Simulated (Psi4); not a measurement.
# PBE/aug-cc-pVTZ run of H2 (hydrogen)

What is the vertical singlet–triplet gap of H2 (hydrogen) at PBE/aug-cc-pVTZ? 

The results are computed with Psi4 1.11.

9 further runs of the same task are left out: 7 that didn't finish, 2 set aside as unsound or not needed.

**1. The system as given**

H2 has 2 atoms, charge 0, and is taken as a singlet. SMILES: `[H][H]`. The shape is that of a PBE0-D4/def2-TZVP optimisation.

Bond lengths: H1–H2 0.746 Å.

**2. Energy and gradient at PBE/aug-cc-pVTZ**

File h2.xyz:

```xyz
2
H2
H      0.319300    -0.099200     0.165500
H     -0.319300     0.099200    -0.165500
```

File run.py:

```python
import psi4

psi4.set_memory(1600000000)
psi4.set_num_threads(1)
psi4.set_output_file('psi4.out', False)

with open('h2.xyz') as f:
    atoms = ''.join(f.readlines()[2:])
geom = psi4.geometry('0 1\n' + atoms + 'symmetry c1')

options = {'basis': 'aug-cc-pVTZ', 'reference': 'rks', 'puream': True, 'e_convergence': 1e-09, 'd_convergence': 1e-08, 'scf_type': 'pk', 'dft_radial_points': 99, 'dft_spherical_points': 590}
psi4.set_options(options)

E, wfn = psi4.gradient('pbe', return_wfn=True)
print('gradient / Eh bohr^-1')
print(E.np.round(6))
print(f'energy = {wfn.energy():.10f} Eh')
```

Launch:

```
$ python run.py
```

psi4.out:

```text
[...]
  Running in c1 symmetry.
[...]
  Nuclear repulsion =    0.709214241018519
[...]
  Multiplicity = 1
[...]
  Nalpha       = 1
  Nbeta        = 1
[...]
    Number of basis functions: 46
[...]
   @RKS iter   1:    -1.15247897157146   -2.19782e-01   2.83190e-03 ADIIS/DIIS
[...]
   @RKS iter   5:    -1.16614912136929   -2.15878e-10   3.15332e-09 DIIS
[...]
    Orbital Energies [Eh]
    ---------------------
    Doubly Occupied:
       1A     -0.380392
    Virtual:
       2A      0.009745     3A      0.018727     4A      0.098768
       5A      0.103275     6A      0.103275     7A      0.211556
       8A      0.227896     9A      0.227896    10A      0.305470
      11A      0.322758    12A      0.586078    13A      0.631728
      14A      0.631728    15A      0.719620    16A      0.719620
      17A      0.748121    18A      0.748121    19A      0.751184
      20A      0.899220    21A      0.907768    22A      0.907768
      23A      0.920409    24A      0.920409    25A      1.296132
[...]
  @RKS Final Energy:    -1.16614912136929
   => Energetics <=
    Nuclear Repulsion Energy =              0.7092142410185193
    One-Electron Energy =                  -2.4963703214062494
    Two-Electron Energy =                   1.3100829679731951
    DFT Exchange-Correlation Energy =      -0.6890760089547564
    Empirical Dispersion Energy =           0.0000000000000000
    VV10 Nonlocal Energy =                  0.0000000000000000
    Total Energy =                         -1.1661491213692914
[...]
 Multipole Moments:
 ------------------------------------------------------------------------------------
     Multipole            Electronic (a.u.)      Nuclear  (a.u.)        Total (a.u.)
 ------------------------------------------------------------------------------------
 L = 1.  Multiply by 2.5417464519 to convert [e a0] to [Debye]
 Dipole X            :         -0.0000000            0.0000000           -0.0000000
 Dipole Y            :          0.0000000            0.0000000            0.0000000
 Dipole Z            :          0.0000000            0.0000000            0.0000000
 Magnitude           :                                                    0.0000000
[...]
  -Total Gradient:
     Atom            X                  Y                   Z
    ------   -----------------  -----------------  -----------------
       1       -0.003229822889     0.000000000000    -0.000000000000
       2        0.003229822889     0.000000000000    -0.000000000000
[...]
```

On the terminal:

```text
gradient / Eh bohr^-1
[[-0.00323  0.      -0.     ]
 [ 0.00323  0.      -0.     ]]
energy = -1.1661491214 Eh
```

Run time: 1.8 s. Hardware: 1 thread of AMD EPYC 9R45 (Zen 5), shared host; peak memory 0.36 GiB.

**3. The triplet: the energy at UPBE/aug-cc-pVTZ**

File h2.dat:

```
memory 1600 mb

molecule {
  0 3
  H      0.60338955    -0.18746083     0.31274967
  H     -0.60338955     0.18746083    -0.31274967
  units bohr
  symmetry c1
  no_reorient
  no_com
}

set reference uks
set puream true
set e_convergence 1e-09
set d_convergence 1e-08
set scf_type pk
set dft_radial_points 99
set dft_spherical_points 590
set maxiter 100

result, w = energy("pbe/aug-cc-pVTZ", return_wfn=True)
oeprop(w, "LOWDIN_CHARGES", "WIBERG_LOWDIN_INDICES", "QUADRUPOLE", title="PBE")
```

Launch:

```
$ psi4 -n 1 h2.dat h2.out
```

h2.out:

```text
[...]
  Running in c1 symmetry.
[...]
  Nuclear repulsion =    0.709214244738328
[...]
  Multiplicity = 3
[...]
  Nalpha       = 2
  Nbeta        = 0
[...]
    Number of basis functions: 46
[...]
   @UKS iter   1:    -0.79160695312848    1.41090e-01   1.30674e-03 ADIIS/DIIS
[...]
   @UKS iter   6:    -0.79588246744156   -4.13760e-11   8.92313e-09 DIIS
[...]
   @S^2 Observed:                2.000000000E+00
[...]
    Orbital Energies [Eh]
    ---------------------
    Alpha Occupied:
       1A     -0.628351     2A     -0.094754
    Alpha Virtual:
       3A     -0.032345     4A      0.025000     5A      0.031131
       6A      0.031131     7A      0.140205     8A      0.169188
       9A      0.169188    10A      0.228620    11A      0.232076
      12A      0.486009    13A      0.551023    14A      0.551023
      15A      0.580177    16A      0.580177    17A      0.649235
      18A      0.651252    19A      0.651252    20A      0.795118
      21A      0.826203    22A      0.826203    23A      0.830204
      24A      0.830204    25A      1.134792    26A      1.569397
[...]
  @UKS Final Energy:    -0.79588246744156
   => Energetics <=
    Nuclear Repulsion Energy =              0.7092142447383281
    One-Electron Energy =                  -1.8378588883599725
    Two-Electron Energy =                   0.9614801519507730
    DFT Exchange-Correlation Energy =      -0.6287179757706889
    Empirical Dispersion Energy =           0.0000000000000000
    VV10 Nonlocal Energy =                  0.0000000000000000
    Total Energy =                         -0.7958824674415603
[...]
 Multipole Moments:
 ------------------------------------------------------------------------------------
     Multipole            Electronic (a.u.)      Nuclear  (a.u.)        Total (a.u.)
 ------------------------------------------------------------------------------------
 L = 1.  Multiply by 2.5417464519 to convert [e a0] to [Debye]
 Dipole X            :         -0.0000000            0.0000000           -0.0000000
 Dipole Y            :          0.0000000            0.0000000            0.0000000
 Dipole Z            :         -0.0000000            0.0000000           -0.0000000
 Magnitude           :                                                    0.0000000
 L = 2.  Multiply by 1.3450342976 to convert [e a0^2] to [Debye ang]
 Quadrupole XX       :         -6.8711465            0.7281579           -6.1429886
 Quadrupole XY       :          1.2585531           -0.2262238            1.0323293
[...]
```

Wall time 2.2 s (1 thread of AMD EPYC 9R45 (Zen 5), shared host); peak memory 0.36 GiB.

**4. What came out**

Level: PBE/aug-cc-pVTZ.

| quantity | value |
| --- | --- |
| singlet: total energy | -1.16615 Eh |
| singlet: dipole moment | 0.00 D |
| singlet: HOMO energy | -10.35 eV |
| singlet: LUMO energy | 0.27 eV |
| singlet: HOMO–LUMO gap | 10.62 eV |
| singlet: largest force on an atom | 0.166 eV/Å |
| triplet: total energy | -0.79588 Eh |
| triplet: dipole moment | 0.00 D |
| triplet: HOMO energy (highest over α and β) | -2.58 eV |
| triplet: ⟨S²⟩ | 2.000 |
| vertical energy of the triplet above the singlet | 10.075 eV |

At this shape the triplet lies 10.08 eV (232 kcal/mol) above the singlet.
